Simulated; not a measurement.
# Al2Si2C: what a guessed cell relaxes into

Where does this trial cell of Al2Si2C go when cell and atoms are let free?

Method: DFT PBE, scalar-relativistic, plane waves, PAW.

## Step 1: The structure to begin with

It takes space group P4/mmm (No. 123, tetragonal). Conventional cell: a = 3.512 Å, b = 3.512 Å, c = 6.104 Å, α = 90.00°, β = 90.00°, γ = 90.00°. Al (site symmetry mmm) is surrounded by 4 Al at 2.48 Å. Si (site symmetry mmm) has 2 C at 1.76 Å as nearest neighbours. C (site symmetry 4/mmm) is surrounded by 4 Si at 1.76 Å.

As a file:

```
Al Si C
1.0
     3.51153    0.00000    0.00000
     0.00000    3.51153    0.00000
     0.00000    0.00000    6.10376
Al Si C
2 2 1
Direct
  0.50000 0.00000 0.50000
  0.00000 0.50000 0.50000
  0.50000 0.00000 0.00000
  0.00000 0.50000 0.00000
  0.00000 0.00000 0.00000
```

Recipe of the guess: random cell by space group and Wyckoff sites (P4/mmm, No. 123). The dimensions are guesses.

## Step 2: Probe: one point on a coarse mesh

The input, input.yaml:

```yaml
crystal:
  lattice:
    - [3.51153367, 0.0, 0.0]
    - [0.0, 3.51153367, 0.0]
    - [0.0, 0.0, 6.1037649]
  atoms:
    - { symbol: Al, position: [0.5, 0.0, 0.5] }
    - { symbol: Al, position: [0.0, 0.5, 0.5] }
    - { symbol: Si, position: [0.5, 0.0, 0.0] }
    - { symbol: Si, position: [0.0, 0.5, 0.0] }
    - { symbol: C, position: [0.0, 0.0, 0.0] }
basis:
  ecutwfc: 420
kpoints:
  mp_grid: { grid: [6, 6, 4] }
hamiltonian:
  xc: pbe
scf:
  occupations: { method: gaussian, width: 0.1 }
  lower_state_search: "off"
output:
  forces: true
  stress: true
  eigenvalues: true
```

Started as:

```
$ dft run input.yaml --threads 1 --pin off --max-ram 2048MiB --backend cpu --events-out ev --progress --plain --runs-dir out
```

The program printed, cut to the lines that bear on the results:

```text
Warning: RAYON_NUM_THREADS=1 ignored (pool sized by the plan → 1); use --threads N
[...]
Pseudopotentials: kind: paw
Pseudopotential: Al, paw, valence charge 3, recommended cutoff 420 eV (normal), Al.paw
Pseudopotential: Si, paw, valence charge 4, recommended cutoff 420 eV (normal), Si.paw
Pseudopotential: C, paw, valence charge 4, recommended cutoff 420 eV (normal), C.paw
Functional definition: PBE
[...]
Crystal: 5 atoms, lattice volume = 75.265 Å³
Basis set: ecut = 420 eV, 1497 PW (Γ), exchange–correlation on 48×48×90 points (8 copies of the dense FFT grid, shifted against one another)
Bands: 14, of which v1, the nominal top of the filled ones, is band 9 counted from 1 (8 counted from 0)
Symmetry: 16 space group operations
Space group: P4/mmm (ITA 123), of the structure as read, at distance tolerance 4.2e-5 Å
k-points: 30 of 144
[...]
SCF iter   1: F=—  HF=-2591.064110 eV  |F-HF|=—  |Δ(HF+E_count)|=         —  Δρ=1.42e-2  dr2=3.32e-1  ethr=1.77e-3  ⟨swp⟩=6.4  Hψ=2891  notcnv=0
[...]
SCF iter   7: F=-2591.004334 eV  HF=-2591.004334 eV  |F-HF|=3.66e-9  |Δ(HF+E_count)|=   1.49e-7  Δρ=6.37e-6  dr2=3.04e-8  ethr=5.56e-10  ⟨swp⟩=6.0  Hψ=2158  notcnv=0
[...]
SCF converged after 7 iterations
Free energy (F): -2591.004334 eV
[...]
E sigma→0 (E₀):  -2590.995636 eV
Entropy (-TS):   -0.017396 eV (-3.479 meV/atom)
Fermi energy:    7.898167 eV
[...]
--- Forces (eV/Å), atoms counted from 1 ---
  atom   1  Al     0.00000000    -0.00000000     0.00000000
  atom   2  Al     0.00000000     0.00000000     0.00000000
  atom   3  Si    -0.00000000     0.00000000     0.00000000
  atom   4  Si    -0.00000000     0.00000000     0.00000000
  atom   5  C     -0.00000000     0.00000000     0.00000000
[...]
--- Stress (GPa, compression-positive) ---
       37.045696       0.000000      -0.000000
        0.000000      37.045696       0.000000
       -0.000000       0.000000     -10.647416
  P = ⅓ Tr σ = 21.1480 GPa (211.480 kbar)
--- Band table (eV; the first three rows and the last of 30) ---
  k-point 0: bands = ["-8.7307", "-0.8036", "0.1441", "0.1441", "0.8431", "4.1862", "6.3986", "8.2370", "9.3576", "9.3576", "11.0231", "11.3014", "12.6294", "12.8516"]
[...]
```

Run time: 2.3 s. Hardware: 1 thread of Arm Neoverse V1, shared host; peak memory 0.32 GiB.

Read-out: pressure 21.1 GPa, largest force 0.00 eV/Å, gap on this mesh none (metal). A cheap, loose relaxation comes first.

## Step 3: Spin check on a coarse mesh

input.yaml: that of step 2 with these lines changed.

```diff
@@ -10,3 +10,3 @@
     - { symbol: Si, position: [0.0, 0.5, 0.0] }
-    - { symbol: C, position: [0.0, 0.0, 0.0] }
+    - { symbol: C, position: [0.0, 0.0, 0.0], spin: 1.0 }
 basis:
@@ -24 +24,4 @@
   eigenvalues: true
+  populations: true
+magnetization:
+  spin_polarized: true
```

Started as:

```
$ dft run input.yaml --threads 1 --pin off --max-ram 2048MiB --backend cpu --events-out ev --progress --plain --runs-dir out
```

The program printed, cut to the lines that bear on the results:

```text
[...]
SCF converged after 16 iterations
Magnetization: 0.0000 μB (9.0000 up, 9.0000 down)
Absolute magnetization: 0.0000 μB (∫|ρ↑−ρ↓|, with the PAW one-centre terms)
Spin contamination: 0.0000 ħ² per cell (⟨S²⟩ above its minimum at these occupations)
Per-site moments (μB) at R_I (Å): [(-4.171576869201176e-7, 1.0242495740490274), (-4.1715768694889663e-7, 1.0242495740490274), (7.9872267961595e-7, 0.7242538194375), (7.987226796182645e-7, 0.7242538194375), (-5.034719605520592e-7, 0.7242538194375)]
Free energy (F): -2591.004334 eV
[...]
E sigma→0 (E₀):  -2590.995636 eV
Entropy (-TS):   -0.017396 eV (-3.479 meV/atom)
Fermi energy:    7.898166 eV
[...]
--- Forces (eV/Å), atoms counted from 1 ---
  atom   1  Al     0.00000000    -0.00000000    -0.00000000
  atom   2  Al     0.00000000     0.00000000     0.00000000
  atom   3  Si    -0.00000000    -0.00000000    -0.00000000
  atom   4  Si    -0.00000000     0.00000000     0.00000000
  atom   5  C     -0.00000000     0.00000000     0.00000000
[...]
--- Stress (GPa, compression-positive) ---
       37.046083       0.000000      -0.000000
        0.000000      37.046083       0.000000
       -0.000000       0.000000     -10.647749
  P = ⅓ Tr σ = 21.1481 GPa (211.481 kbar)
--- Band table (eV; the first three rows and the last of 60) ---
  k-point 0 ↑: bands = ["-8.7307", "-0.8036", "0.1441", "0.1441", "0.8431", "4.1862", "6.3986", "8.2370", "9.3576", "9.3576", "11.0231", "11.3014", "12.6294", "12.8516", "12.8516"]
[...]
--- Löwdin populations: 5 sites ---
  site symbol       q [e]    m [muB]
     0     Al      3.0162    -0.0000
     1     Al      3.0162    -0.0000
     2     Si      3.3073     0.0000
     3     Si      3.3073     0.0000
     4      C      5.0015    -0.0000
  spilling = 0.019535 (of n_electrons = 18.000000)
```

Wall time 8.2 s (1 thread of Arm Neoverse V1, shared host); peak memory 0.35 GiB.

By site:

| atom | Löwdin electrons |
| --- | --- |
| Al1 | 3.02 |
| Al2 | 3.02 |
| Si3 | 3.31 |
| Si4 | 3.31 |
| C5 | 5.00 |

The Löwdin counts miss 0.35 of the 18 electrons, which the atomic orbitals do not span, so they are no charges.

The same cell is solved with trial moments on C. The largest site moment that stays is 0.00 μB and the cell's total 0.00 μB. The workflow keeps spin only above 0.25 μB on a site, so the next run goes without spin.

## Step 4: Rough relaxation on the coarse mesh

input.yaml: that of step 3 with these lines changed.

```diff
@@ -10,3 +10,3 @@
     - { symbol: Si, position: [0.0, 0.5, 0.0] }
-    - { symbol: C, position: [0.0, 0.0, 0.0], spin: 1.0 }
+    - { symbol: C, position: [0.0, 0.0, 0.0] }
 basis:
@@ -24,4 +24,6 @@
   eigenvalues: true
-  populations: true
-magnetization:
-  spin_polarized: true
+relax:
+  adjacent_minimum: "off"
+  f_tol: 0.04
+  max_steps: 70
+  cell: { stress_tol: 0.4 }
```

Started as:

```
$ dft run input.yaml --threads 1 --pin off --max-ram 2048MiB --backend cpu --events-out ev --progress --plain --runs-dir out
```

The program printed:

```text
Warning: RAYON_NUM_THREADS=1 ignored (pool sized by the plan → 1); use --threads N
Engine: dft, aarch64-unknown-linux-gnu
[... 5 set-up lines as earlier in the session ...]
  parameter kappa = 0.804
  parameter beta = 0.06672455060314922
  exchange = pbe_x(kappa = kappa, mu = beta*pi^2/3)
  correlation = pbe_c(beta = beta)
Crystal: 5 atoms, lattice volume = 75.265 Å³
Basis set: ecut = 420 eV, 1497 PW (Γ), exchange–correlation on 48×48×90 points (8 copies of the dense FFT grid, shifted against one another)
Bands: 14, of which v1, the nominal top of the filled ones, is band 9 counted from 1 (8 counted from 0)
[... 2 set-up lines as earlier in the session ...]
k-points: 30 of 144
Non-local potential: Al, projectors of the file, l = 0: 2, l = 1: 2, l = 2: 1
Non-local potential: Si, projectors of the file, l = 0: 2, l = 1: 2, l = 2: 2
Non-local potential: C, projectors of the file, l = 0: 2, l = 1: 2, l = 2: 1
PAW form: soft (Blöchl's): semilocal exchange-correlation on the pseudo side does not see the compensation charge
PAW one-centre angular grid: Al, 110 points (default); XC on 64 Gauss nodes
PAW one-centre angular grid: Si, 110 points (default); XC on 64 Gauss nodes
PAW one-centre angular grid: C, 110 points (default); XC on 64 Gauss nodes
Initial density: superposition of atomic densities (neutral atoms: chi_scale 0, normalization atom), corrected by the library's trained network
Initial wavefunctions: pseudopotential atomic-orbital guess
Functional: x = pbe(κ = 0.804, μ = 0.2195149727645171), c = pbe(β = 0.06672455060314922)
SCF iter   1: F=—  HF=-2591.064099 eV  |F-HF|=—  |Δ(HF+E_count)|=         —  Δρ=1.42e-2  dr2=3.32e-1  ethr=1.77e-3  ⟨swp⟩=6.4  Hψ=2889  notcnv=0
preconditioner: auto → Kerker (q_TF=auto, 2.150 Å⁻¹)  [metal: Δε(μ)=0.028 eV  Ē_g=8.348 eV  σ=0.100 eV  W_gap=0.16  n_scr=16 (ndim 8)  ℏωp=18.2 eV  f_vac=0.000  D(μ)=3.26/eV (n_scr^D=36)]
SCF iter   2: F=—  HF=-2591.008412 eV  |F-HF|=—  |Δ(HF+E_count)|=   5.57e-2  Δρ=4.38e-3  dr2=1.97e-2  ethr=1.77e-3  ⟨swp⟩=2.0  Hψ=724  notcnv=0  defer=10
SCF iter   3: F=—  HF=-2591.004838 eV  |F-HF|=—  |Δ(HF+E_count)|=   3.57e-3  Δρ=2.12e-3  dr2=3.84e-3  ethr=1.10e-4  ⟨swp⟩=1.3  Hψ=451  notcnv=0  defer=11
SCF iter   4: F=—  HF=-2591.004107 eV  |F-HF|=—  |Δ(HF+E_count)|=   7.31e-4  Δρ=5.63e-4  dr2=2.42e-4  ethr=2.13e-5  ⟨swp⟩=2.4  Hψ=660  notcnv=0  defer=11
SCF iter   5: F=—  HF=-2591.004070 eV  |F-HF|=—  |Δ(HF+E_count)|=   3.64e-5  Δρ=1.35e-4  dr2=1.84e-5  ethr=1.35e-6  ⟨swp⟩=2.6  Hψ=659  notcnv=0  defer=11
SCF iter   6: F=—  HF=-2591.004334 eV  |F-HF|=—  |Δ(HF+E_count)|=   2.63e-4  Δρ=3.84e-5  dr2=1.23e-6  ethr=1.02e-7  ⟨swp⟩=2.1  Hψ=678  notcnv=0  defer=12
SCF iter   7: F=-2591.004334 eV  HF=-2591.004334 eV  |F-HF|=3.67e-9  |Δ(HF+E_count)|=   1.48e-7  Δρ=6.37e-6  dr2=3.05e-8  ethr=5.56e-10  ⟨swp⟩=6.0  Hψ=2152  notcnv=0
SCF 1 converged in 7 iterations: F = -2591.004334 eV  dr2 = 3.05e-8
relax step   1: F+E_penalty+E_count = -2591.00433378 eV  Δ(F+E_penalty+E_count) = +0.000e0 eV  max|allowed force component| = 1.231e-29 eV/Å  Δτ_max = 0.0000 Å  P = +21.148 GPa  Ω = 75.265 Å³  (7 SCF iters, dr2 threshold 1.00e-7 eV, accepted)
Crystal: 5 atoms, lattice volume = 76.081 Å³
Basis set: ecut = 420 eV, 1499 PW (Γ), exchange–correlation on 48×48×90 points (8 copies of the dense FFT grid, shifted against one another)
Initial density: handed on by an earlier stage of this run
Initial wavefunctions: those handed on with the density
iter 1 solved again at ethr=1.12e-3 eV; its pass at ethr=3.10e-3 eV (dr2=2.01e-1 eV) is discarded
SCF iter   1: F=—  HF=-2592.220597 eV  |F-HF|=—  |Δ(HF+E_count)|=         —  Δρ=1.26e-2  dr2=1.97e-1  ethr=1.12e-3  ⟨swp⟩=1.0  Hψ=3192  notcnv=0
preconditioner: auto → Kerker (q_TF=auto, 2.146 Å⁻¹)  [metal: Δε(μ)=0.050 eV  Ē_g=8.146 eV  σ=0.100 eV  W_gap=0.26  n_scr=14 (ndim 8)  ℏωp=18.1 eV  f_vac=0.000  D(μ)=1.67/eV (n_scr^D=6)]
SCF iter   2: F=—  HF=-2592.173714 eV  |F-HF|=—  |Δ(HF+E_count)|=   4.69e-2  Δρ=4.77e-3  dr2=3.85e-2  ethr=1.09e-3  ⟨swp⟩=2.7  Hψ=757  notcnv=0
SCF iter   3: F=—  HF=-2592.163264 eV  |F-HF|=—  |Δ(HF+E_count)|=   1.05e-2  Δρ=1.50e-3  dr2=3.57e-3  ethr=2.14e-4  ⟨swp⟩=1.5  Hψ=508  notcnv=0
SCF iter   4: F=—  HF=-2592.162124 eV  |F-HF|=—  |Δ(HF+E_count)|=   1.14e-3  Δρ=2.43e-4  dr2=5.43e-5  ethr=1.98e-5  ⟨swp⟩=2.2  Hψ=673  notcnv=0
SCF iter   5: F=—  HF=-2592.162323 eV  |F-HF|=—  |Δ(HF+E_count)|=   1.99e-4  Δρ=6.16e-5  dr2=3.31e-6  ethr=3.02e-7  ⟨swp⟩=2.1  Hψ=688  notcnv=0
SCF iter   6: F=-2592.162323 eV  HF=-2592.162323 eV  |F-HF|=3.78e-9  |Δ(HF+E_count)|=   2.79e-7  Δρ=9.13e-6  dr2=6.83e-8  ethr=2.78e-9  ⟨swp⟩=6.2  Hψ=2154  notcnv=0
SCF 2 converged in 6 iterations: F = -2592.162323 eV  dr2 = 6.83e-8
relax step   2: F+E_penalty+E_count = -2592.16232326 eV  Δ(F+E_penalty+E_count) = -1.158e0 eV  max|allowed force component| = 6.114e-30 eV/Å  Δτ_max = 0.0000 Å  P = +14.157 GPa  Ω = 76.081 Å³  energy of the carried Pulay correction = -3.184e-4 eV  (6 SCF iters, dr2 threshold 5.00e-7 eV, accepted)
Crystal: 5 atoms, lattice volume = 78.631 Å³
Basis set: ecut = 420 eV, 1507 PW (Γ), exchange–correlation on 48×48×90 points (8 copies of the dense FFT grid, shifted against one another)
iter 1 solved again at ethr=1.56e-3 eV; its pass at ethr=3.10e-3 eV (dr2=2.81e-1 eV) is discarded
SCF iter   1: F=—  HF=-2593.062256 eV  |F-HF|=—  |Δ(HF+E_count)|=         —  Δρ=1.51e-2  dr2=2.79e-1  ethr=1.56e-3  ⟨swp⟩=1.0  Hψ=3211  notcnv=0
preconditioner: auto → Kerker (q_TF=auto, 2.134 Å⁻¹)  [metal: Δε(μ)=0.035 eV  Ē_g=7.771 eV  σ=0.100 eV  W_gap=0.19  n_scr=14 (ndim 8)  ℏωp=17.8 eV  f_vac=0.000  D(μ)=2.92/eV (n_scr^D=20)]
SCF iter   2: F=—  HF=-2592.997177 eV  |F-HF|=—  |Δ(HF+E_count)|=   6.51e-2  Δρ=5.21e-3  dr2=3.96e-2  ethr=1.55e-3  ⟨swp⟩=2.5  Hψ=754  notcnv=0
SCF iter   3: F=—  HF=-2592.986432 eV  |F-HF|=—  |Δ(HF+E_count)|=   1.07e-2  Δρ=2.25e-3  dr2=8.16e-3  ethr=2.20e-4  ⟨swp⟩=1.0  Hψ=468  notcnv=0
SCF iter   4: F=—  HF=-2592.983990 eV  |F-HF|=—  |Δ(HF+E_count)|=   2.44e-3  Δρ=3.19e-4  dr2=6.61e-5  ethr=4.53e-5  ⟨swp⟩=2.3  Hψ=609  notcnv=0
SCF iter   5: F=—  HF=-2592.984059 eV  |F-HF|=—  |Δ(HF+E_count)|=   6.88e-5  Δρ=5.01e-5  dr2=2.59e-6  ethr=3.67e-7  ⟨swp⟩=2.4  Hψ=684  notcnv=0
SCF iter   6: F=-2592.984058 eV  HF=-2592.984058 eV  |F-HF|=3.86e-9  |Δ(HF+E_count)|=   2.73e-8  Δρ=7.20e-6  dr2=4.37e-8  ethr=2.78e-9  ⟨swp⟩=6.4  Hψ=2303  notcnv=0
SCF 3 converged in 6 iterations: F = -2592.984058 eV  dr2 = 4.37e-8
relax step   3: F+E_penalty+E_count = -2592.98405848 eV  Δ(F+E_penalty+E_count) = -8.217e-1 eV  max|allowed force component| = 1.381e-31 eV/Å  Δτ_max = 0.0000 Å  P = +4.715 GPa  Ω = 78.631 Å³  energy of the carried Pulay correction = -1.614e-3 eV  (6 SCF iters, dr2 threshold 5.00e-7 eV, accepted)
[... 11 lines left out ...]
relax step   4: F+E_penalty+E_count = -2593.09042813 eV  Δ(F+E_penalty+E_count) = -1.064e-1 eV  max|allowed force component| = 1.726e-31 eV/Å  Δτ_max = 0.0000 Å  P = -0.085 GPa  Ω = 81.568 Å³  energy of the carried Pulay correction = -3.192e-3 eV  (6 SCF iters, dr2 threshold 5.00e-7 eV, accepted)
[... 14 lines left out ...]
relax step   5: F+E_penalty+E_count = -2593.09535209 eV  Δ(F+E_penalty+E_count) = -4.924e-3 eV  max|allowed force component| = 3.772e-31 eV/Å  Δτ_max = 0.0000 Å  P = -0.169 GPa  Ω = 81.345 Å³  energy of the carried Pulay correction = -3.047e-3 eV  (6 SCF iters, dr2 threshold 5.00e-7 eV, accepted)
[... 9 lines left out ...]
relax step   6: F+E_penalty+E_count = -2593.09607402 eV  Δ(F+E_penalty+E_count) = -7.219e-4 eV  max|allowed force component| = 1.045e-30 eV/Å  Δτ_max = 0.0000 Å  P = +0.016 GPa  Ω = 81.072 Å³  energy of the carried Pulay correction = -2.888e-3 eV  (4 SCF iters, dr2 threshold 5.00e-7 eV, accepted)
[... 10 lines left out ...]
relax step   7: F+E_penalty+E_count = -2593.11700114 eV  Δ(F+E_penalty+E_count) = -2.093e-2 eV  max|allowed force component| = 1.933e-30 eV/Å  Δτ_max = 0.0000 Å  P = +0.296 GPa  Ω = 81.072 Å³  stress off target by 4.86e-1 GPa  SCF on the basis re-selected at this cell (its energy is not comparable with the rows above)  (5 SCF iters)
[... 10 lines left out ...]
relax step   8: F+E_penalty+E_count = -2593.11747113 eV  Δ(F+E_penalty+E_count) = -4.700e-4 eV  max|allowed force component| = 8.382e-32 eV/Å  Δτ_max = 0.0000 Å  P = +0.066 GPa  Ω = 81.192 Å³  energy of the carried Pulay correction = -7.245e-5 eV  (4 SCF iters, dr2 threshold 5.00e-7 eV, accepted)
Basis set: ecut = 420 eV, 1593 PW (Γ), exchange–correlation on 54×54×72 points (8 copies of the dense FFT grid, shifted against one another)
iter 1 solved again at ethr=6.65e-7 eV; its pass at ethr=3.10e-3 eV (dr2=1.20e-4 eV) is discarded
SCF iter   1: F=—  HF=-2593.117489 eV  |F-HF|=—  |Δ(HF+E_count)|=         —  Δρ=2.09e-5  dr2=3.31e-7  ethr=6.65e-7  ⟨swp⟩=3.0  Hψ=3913  notcnv=0
preconditioner: auto → Kerker (q_TF=auto, 2.123 Å⁻¹)  [metal: Δε(μ)=0.047 eV  Ē_g=7.550 eV  σ=0.100 eV  W_gap=0.26  n_scr=14 (ndim 8)  ℏωp=17.5 eV  f_vac=0.000  D(μ)=3.19/eV (n_scr^D=28)]
SCF iter   2: F=—  HF=-2593.117526 eV  |F-HF|=—  |Δ(HF+E_count)|=   3.72e-5  Δρ=1.23e-5  dr2=1.27e-7  ethr=1.84e-9  ⟨swp⟩=2.0  Hψ=691  notcnv=0
SCF iter   3: F=—  HF=-2593.117526 eV  |F-HF|=—  |Δ(HF+E_count)|=   7.48e-9  Δρ=4.27e-6  dr2=1.60e-8  ethr=7.05e-10  ⟨swp⟩=2.1  Hψ=683  notcnv=0
SCF iter   4: F=-2593.117526 eV  HF=-2593.117526 eV  |F-HF|=4.73e-10  |Δ(HF+E_count)|=  9.51e-10  Δρ=1.74e-6  dr2=2.23e-9  ethr=1.78e-11  ⟨swp⟩=3.0  Hψ=1698  notcnv=0
SCF 9 converged in 4 iterations: F = -2593.117526 eV  dr2 = 2.23e-9
relax step   9: F+E_penalty+E_count = -2593.11752607 eV  Δ(F+E_penalty+E_count) = -5.494e-5 eV  max|allowed force component| = 3.599e-31 eV/Å  Δτ_max = 0.0000 Å  P = +0.067 GPa  Ω = 81.192 Å³  stress off target by 8.25e-2 GPa  SCF on the basis re-selected at this cell (its energy is not comparable with the rows above)  (4 SCF iters)
basis re-selected at this cell: Δ(F+E_penalty+E_count) = -5.494e-5 eV, ΔP = +0.000 GPa vs the last step (what re-selecting the basis moved, of the pressure what is left beyond the Pulay correction that the steps carried, after the strain that the cell walked since its last selection, with what the two solves' SCF thresholds leave and, on support functions, any second-order correction that the steps lacked; it is no measure of the basis error at this ecutwfc). The dense FFT grid was sized anew with the basis: this SCF ran on 27×27×36 points, the steps before it on 27×27×40, so part of this shift can come from that change (see relax.cell in the input reference). This SCF's stress stands 8.25e-2 GPa from its target on what of the cell is left free (relax.cell.stress_tol is 4.00e-1 GPa) and its largest allowed force component is 3.60e-31 eV/Å (relax.f_tol is 4.00e-2 eV/Å): within both
SCF converged after 4 iterations
Free energy (F): -2593.117526 eV
Harris-Foulkes:  -2593.117526 eV  (|F-HF|=4.73e-10)
Internal energy: -2593.101553 eV  (E = F + TS)
E sigma→0 (E₀):  -2593.109539 eV
Entropy (-TS):   -0.015973 eV (-3.195 meV/atom)
Fermi energy:    7.075912 eV
--- Per-component energies (eV) ---
  E_band       = 31.384298
  E_kinetic    = 210.284177
  E_local      = -224.352188  (includes V_loc(G=0)·N_el)
  E_nonlocal   = 99.846193
  E_hartree    = 85.624061
  E_xc         = -236.016289
  E_vxc        = -208.448461  (∫ρ·V_xc dr)
  E_paw        = -2057.798423  (= ΣΔE_a)
  E_vpaw       = -17.193063  (= ΣTr[D̂ρ^β])
  E_aug_tail   = 0.000014  (compensation charges beyond the density's cutoff)
  E_ewald      = -470.689098
  E_smearing   = -0.015973  (= −TS)
  E_closure    = 0.000000  (closes the sum)
  Σ components = -2593.117526   (vs F -2593.117526, Δ=0.00e0)
--- Forces (eV/Å), atoms counted from 1 ---
  atom   1  Al     0.00000000     0.00000000     0.00000000
  atom   2  Al     0.00000000    -0.00000000     0.00000000
  atom   3  Si     0.00000000     0.00000000     0.00000000
  atom   4  Si     0.00000000     0.00000000     0.00000000
  atom   5  C     -0.00000000     0.00000000     0.00000000
  max |Σ_I F_I| component: 1.85e-31 eV/Å
--- Stress (GPa, compression-positive) ---
        0.082531       0.000000       0.000000
        0.000000       0.082531       0.000000
        0.000000       0.000000       0.034923
  P = ⅓ Tr σ = 0.0667 GPa (0.667 kbar)
--- Band table (eV; the first three rows and the last of 30) ---
  k-point 0: bands = ["-7.4120", "-0.3195", "0.8263", "0.8263", "1.0677", "3.3510", "3.7929", "8.0256", "8.0256", "8.0524", "8.7829", "10.8978", "10.9783", "10.9783"]
  k-point 1: bands = ["-7.3671", "-1.1580", "0.8472", "0.8472", "2.1401", "3.4849", "4.1310", "7.2872", "7.7489", "7.7489", "8.3049", "10.5508", "10.5508", "11.1030"]
  k-point 2: bands = ["-7.3203", "-1.6409", "0.8686", "0.8686", "2.7338", "3.6444", "4.8372", "6.7080", "7.5044", "7.5044", "8.0096", "9.4306", "10.4173", "10.4173"]
  k-point 29: bands = ["-5.4561", "-2.1647", "-2.1647", "2.3432", "2.6039", "2.6039", "2.9131", "4.1865", "7.4026", "8.3840", "8.3840", "10.2397", "10.2397", "12.3870"]
--- Relaxed structure (7 steps of the walk, 7 accepted, 2 SCFs on fresh bases) ---
  F+E_penalty+E_count = -2593.11752607 eV   max|allowed force component| = 3.599e-31 eV/Å   (the final SCF, on the basis selected at the relaxed cell)
  cell:  # Å, volume = 81.1925 Å³
    - [3.8845508390722077, -2.062310580305053e-33, 1.4015493095978017e-33]
    - [-1.4015702972946963e-34, 3.8845508390722077, -6.907739322381003e-34]
    - [4.106721450121384e-33, -1.2007066078993043e-33, 5.3806413858774125]
  atoms:
    - { symbol: Al, position: [0.5, 4.936125103275774e-35, 0.5] }
    - { symbol: Al, position: [6.499231385979775e-34, 0.5, 0.5] }
    - { symbol: Si, position: [0.5, 4.881279268794935e-34, 1.0432259405388138e-34] }
    - { symbol: Si, position: [-5.018393854997042e-34, 0.5, -7.099458196483417e-36] }
    - { symbol: C, position: [-4.058591751582306e-34, -7.4590334893945095e-34, -8.302421946443111e-35] }
```

Wall time 21 s (1 thread of Arm Neoverse V1, shared host); peak memory 0.34 GiB.

Relaxation path:

| step | E - E(step 1) (eV/cell) | largest force component (eV/Å) | pressure (GPa) | volume (Å³) |
| --- | --- | --- | --- | --- |
| 1 | 0.0000 | 0.0000 | 21.15 | 75.26 |
| 2 | -1.1580 | 0.0000 | 14.16 | 76.08 |
| 3 | -1.9797 | 0.0000 | 4.71 | 78.63 |
| 4 | -2.0861 | 0.0000 | -0.08 | 81.57 |
| 5 | -2.0910 | 0.0000 | -0.17 | 81.34 |
| 6 | -2.0917 | 0.0000 | 0.02 | 81.07 |
| 7 | -2.1127 | 0.0000 | 0.30 | 81.07 |
| 8 | -2.1131 | 0.0000 | 0.07 | 81.19 |
| 9 | -2.1132 | 0.0000 | 0.07 | 81.19 |

Step 1 is the start. Steps 7, 9 each repeat the geometry before them on a plane-wave basis chosen anew, so the energy can jump there without any move.

|  | before | after | change |
| --- | --- | --- | --- |
| a (Å) | 3.512 | 3.885 | +10.6 % |
| b (Å) | 3.512 | 3.885 | +10.6 % |
| c (Å) | 6.104 | 5.381 | -11.8 % |
| volume (Å³/atom) | 15.05 | 16.24 | +7.9 % |
| shortest distance (Å) | 1.756 | 1.942 | +10.6 % |
| space group (0.01 Å) | P4/mmm | P4/mmm | same |

The run keeps the 16 symmetry operations of the start, so it could not have lowered the symmetry.

(Continued in part 2 of 2.)
